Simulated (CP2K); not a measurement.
# SnN2H4 (SMILES [NH2][Sn][NH2]): a first try and a second

Aim: energy and gradient of SnN2H4 at GFN2-xTB.

The results are computed with CP2K 2026.2.

2 further runs of the same task are left out: 2 set aside as unsound or not needed.

## 1. The structure to begin with

The species is SnN2H4 (7 atoms), meant as a singlet with charge 0. SMILES: `[NH2][Sn][NH2]`. Geometry: a GFN2-xTB relaxation, a rough one for these elements and not checked as a minimum. This is one conformer, not always the lowest.

Bond lengths: N1–Sn2 2.042 Å, Sn2–N3 2.042 Å, N1–H4 1.009 Å, N1–H5 1.009 Å, N3–H6 1.009 Å, N3–H7 1.010 Å. Angles: N1–Sn2–N3 94.5°, Sn2–N1–H4 126.4°, Sn2–N1–H5 126.0°, Sn2–N3–H6 126.4°, Sn2–N3–H7 125.9°, H4–N1–H5 107.7°, H6–N3–H7 107.6°.

## 2. Try one

File molecule.xyz:

```xyz
7

N     -1.235770    -0.301810    -0.795900
Sn    -0.229660     1.381430    -0.224750
N      1.224530     0.364180     0.786110
H     -0.982060    -1.253780    -0.577090
H     -2.067380    -0.330160    -1.366380
H      1.296440    -0.637500     0.885160
H      1.993910     0.777640     1.292850
```

File qs.inp:

```
&GLOBAL
  PROJECT_NAME qs
  RUN_TYPE ENERGY_FORCE
  PRINT_LEVEL MEDIUM
&END GLOBAL
&FORCE_EVAL
  METHOD Quickstep
  &DFT
    CHARGE 0
    MULTIPLICITY 1
    &QS
      METHOD XTB
      EPS_DEFAULT 1.0E-10
      &XTB
        GFN_TYPE TBLITE
        &TBLITE
          METHOD GFN2
        &END TBLITE
        CHECK_ATOMIC_CHARGES F
      &END XTB
    &END QS
    &POISSON
      PERIODIC NONE
      POISSON_SOLVER ANALYTIC
    &END POISSON
    &SCF
      SCF_GUESS ATOMIC
      EPS_SCF 1.0E-06
      MAX_SCF 150
      ADDED_MOS 2
      &DIAGONALIZATION
        ALGORITHM STANDARD
      &END DIAGONALIZATION
      &MIXING
        METHOD DIRECT_P_MIXING
        ALPHA 0.4
      &END MIXING
    &END SCF
    &PRINT
      &MOMENTS
        PERIODIC F
        REFERENCE COM
        MAX_MOMENT 1
      &END MOMENTS
      &MO ON
        ENERGIES T
        OCCUPATION_NUMBERS T
        NDIGITS 6
        &EACH
          QS_SCF 0
        &END EACH
        ADD_LAST NUMERIC
      &END MO
      &HIRSHFELD OFF
      &END HIRSHFELD
    &END PRINT
  &END DFT
  &SUBSYS
    &TOPOLOGY
      COORD_FILE_NAME molecule.xyz
      COORD_FILE_FORMAT XYZ
      &CENTER_COORDINATES
      &END CENTER_COORDINATES
    &END TOPOLOGY
  &END SUBSYS
  &PRINT
    &FORCES ON
    &END FORCES
  &END PRINT
&END FORCE_EVAL
```

Started as:

```console
$ OMP_NUM_THREADS=1 cp2k.psmp -i qs.inp > qs.out 2>&1
```

What it wrote:

```text
CP2K| version string:                                       CP2K version 2026.2
 CP2K| Input file name                                                    qs.inp

 GLOBAL| Basis set file name                                           BASIS_SET
 GLOBAL| Potential file name                                           POTENTIAL
 GLOBAL| Coordinate file name                                       molecule.xyz
 GLOBAL| Method name                                                        CP2K
 GLOBAL| Project name                                                         qs
 GLOBAL| Run type                                                   ENERGY_FORCE
 GLOBAL| FFT library                                                       FFTW3
 GLOBAL| Diagonalization library                                       ScaLAPACK
 GLOBAL| Global print level                                               MEDIUM
 GLOBAL| Total number of message passing processes                             1
 GLOBAL| Number of threads for this process                                    1
 GLOBAL| CPU model name                                                  UNKNOWN

 *** WARNING in cell_methods.F:422 :: None of the keywords CELL_FILE_NAME, ***
 *** ABC, or A, B, C are specified in CELL section. CP2K will now attempt  ***
 *** to read TOPOLOGY/COORD_FILE_NAME if its format can be parsed for cell ***
 *** information.                                                          ***

 *******************************************************************************
 *   ___                                                                       *
 *  /   \                                                                      *
 * [ABORT]   The keyword CELL_FILE_FORMAT requested cell information from XYZ  *
 *  \___/      file, but it is not available from the file <molecule.xyz> as   *
 *    |                          CELL_FILE_NAME specified!                     *
 *  O/|                                                                        *
 * /| |                                                                        *
 * / \                                                      cell_methods.F:909 *
 *******************************************************************************

 ===== Routine Calling Stack =====

            3 read_cell_xyz
            2 topology_control
            1 CP2K

Program received signal SIGABRT: Process abort signal.

Backtrace for this error:
#0  0x428d419ef957 in ???
#1  0x428d622a4cac in __pthread_kill_implementation
#2  0x428d6224bfb7 in raise
#3  0x428d62235d37 in abort
#4  0x428d420c2d83 in ???
#5  0x428d420c4297 in ???
#6  0x428d426be30f in ???
#7  0x428d426c05f7 in ???
#8  0x428d431d49af in ???
#9  0x428d42790363 in ???
#10  0x428d41dd8353 in ???
#11  0x428d41c93803 in ???
#12  0x428d41a9546f in ???
#13  0x428d42376783 in ???
#14  0x428d42379d0b in ???
#15  0x428d41a90db3 in ???
#16  0x428d41a8ef13 in ???
#17  0x428d62236573 in __libc_start_call_main
#18  0x428d62236657 in __libc_start_main_impl
#19  0x428d41a8f06f in ???
#20  0xffffffffffffffff in ???
```

Wall time 0.34 s (1 thread of Arm Neoverse N1, shared host); peak memory 0.13 GiB.

## 3. Diagnosis

The run ended with an error.

The telling line is `\___/      file, but it is not available from the file <molecule.xyz> as`. The fault: the input gives no cell.

## 4. The mended input

molecule.xyz is that of step 2.

File mol.inp:

```
&FORCE_EVAL
  METHOD QS
  &DFT
    &QS
      METHOD XTB
      EPS_DEFAULT 1.0E-10
      &XTB
        GFN_TYPE TBLITE
        &TBLITE
          METHOD GFN2
        &END
        CHECK_ATOMIC_CHARGES F
      &END
    &END
    # cluster boundary conditions
    &POISSON
      PERIODIC NONE
      POISSON_SOLVER ANALYTIC
    &END
    &SCF
      SCF_GUESS ATOMIC
      EPS_SCF 1.0E-06
      MAX_SCF 150
      ADDED_MOS 2
      &DIAGONALIZATION
        ALGORITHM STANDARD
      &END
      &MIXING
        METHOD DIRECT_P_MIXING
        ALPHA 0.4
      &END
    &END
    # extra output
    &PRINT
      &MOMENTS
        PERIODIC F
        REFERENCE COM
        MAX_MOMENT 1
      &END
      &MO ON
        ENERGIES T
        OCCUPATION_NUMBERS T
        NDIGITS 6
        &EACH
          QS_SCF 0
        &END
        ADD_LAST NUMERIC
      &END
      &HIRSHFELD OFF
      &END
    &END
  &END
  # structure
  &SUBSYS
    &CELL
      ABC 20.1 18.6 18.7
      PERIODIC NONE
    &END
    &TOPOLOGY
      COORD_FILE_NAME molecule.xyz
      COORD_FILE_FORMAT XYZ
      &CENTER_COORDINATES
      &END
    &END
  &END
  # extra output
  &PRINT
    &FORCES ON
    &END
  &END
&END

&GLOBAL
  PROJECT_NAME mol
  RUN_TYPE ENERGY_FORCE
  PRINT_LEVEL MEDIUM
&END
```

Started as:

```console
$ OMP_NUM_THREADS=1 cp2k.psmp -i mol.inp > mol.out 2>&1
```

What it wrote:

```text
CP2K| version string:                                       CP2K version 2026.2
[...]
 GLOBAL| Method name                                                        CP2K
[...]
 GLOBAL| Run type                                                   ENERGY_FORCE
[...]
                             - Atoms:                                          7
[...]
                             - Spherical basis functions:                     21
[...]
 Number of electrons:                                                         18
[...]
  *** SCF run converged in    32 steps ***
[...]
  Fermi energy:                                                -0.24862222117640
[...]
 TB_DIPOLE| Moment [Debye]         -0.10961803       0.67061499      -0.11040444
 TB_DIPOLE| Derivative [a.u.]       0.00000000       0.00000000       0.00000000
[...]
 ENERGY| Total FORCE_EVAL ( QS ) energy [hartree]             -9.999746919332267
 FORCES| Atomic forces [hartree/bohr]
 FORCES|   Atom     x               y               z               |f|
 FORCES|      1  2.91212515E-04 -9.67415256E-05  3.88666923E-05   3.09312579E-04
 FORCES|      2 -1.33592821E-05  1.54726499E-05 -7.25108235E-06   2.16898941E-05
 FORCES|      3  3.41830209E-04  1.52643040E-04  3.66948605E-04   5.24212808E-04
 FORCES|      4  2.72330951E-05  4.06235686E-05 -1.95216810E-06   4.89461618E-05
 FORCES|      5 -2.63945826E-04  5.14918157E-05 -7.15547566E-05   2.78278439E-04
 FORCES|      6 -5.48937524E-05 -2.92903419E-05 -1.06728494E-05   6.31281070E-05
 FORCES|      7 -3.28076958E-04 -1.34199207E-04 -3.14384441E-04   4.73794781E-04
 FORCES| Sum     4.07117916E-17 -1.24466409E-16  2.26056153E-17
 FORCES| Total atomic force                                       1.32892253E-16
[...]
```

Run time: 0.5 s. Hardware: 1 thread of Arm Neoverse N1, shared host; peak memory 0.14 GiB.

## 5. Results

Level: GFN2-xTB.

| quantity | value |
| --- | --- |
| total energy | -9.99975 Eh |
| dipole moment (from atomic charges alone) | 0.69 D |
| HOMO energy | -9.41 eV |
| LUMO energy | -5.87 eV |
| HOMO–LUMO gap | 3.54 eV |
| largest force on an atom | 0.027 eV/Å |

In words: The dipole comes from point charges on the atoms alone, without atomic dipoles, so it is partial.
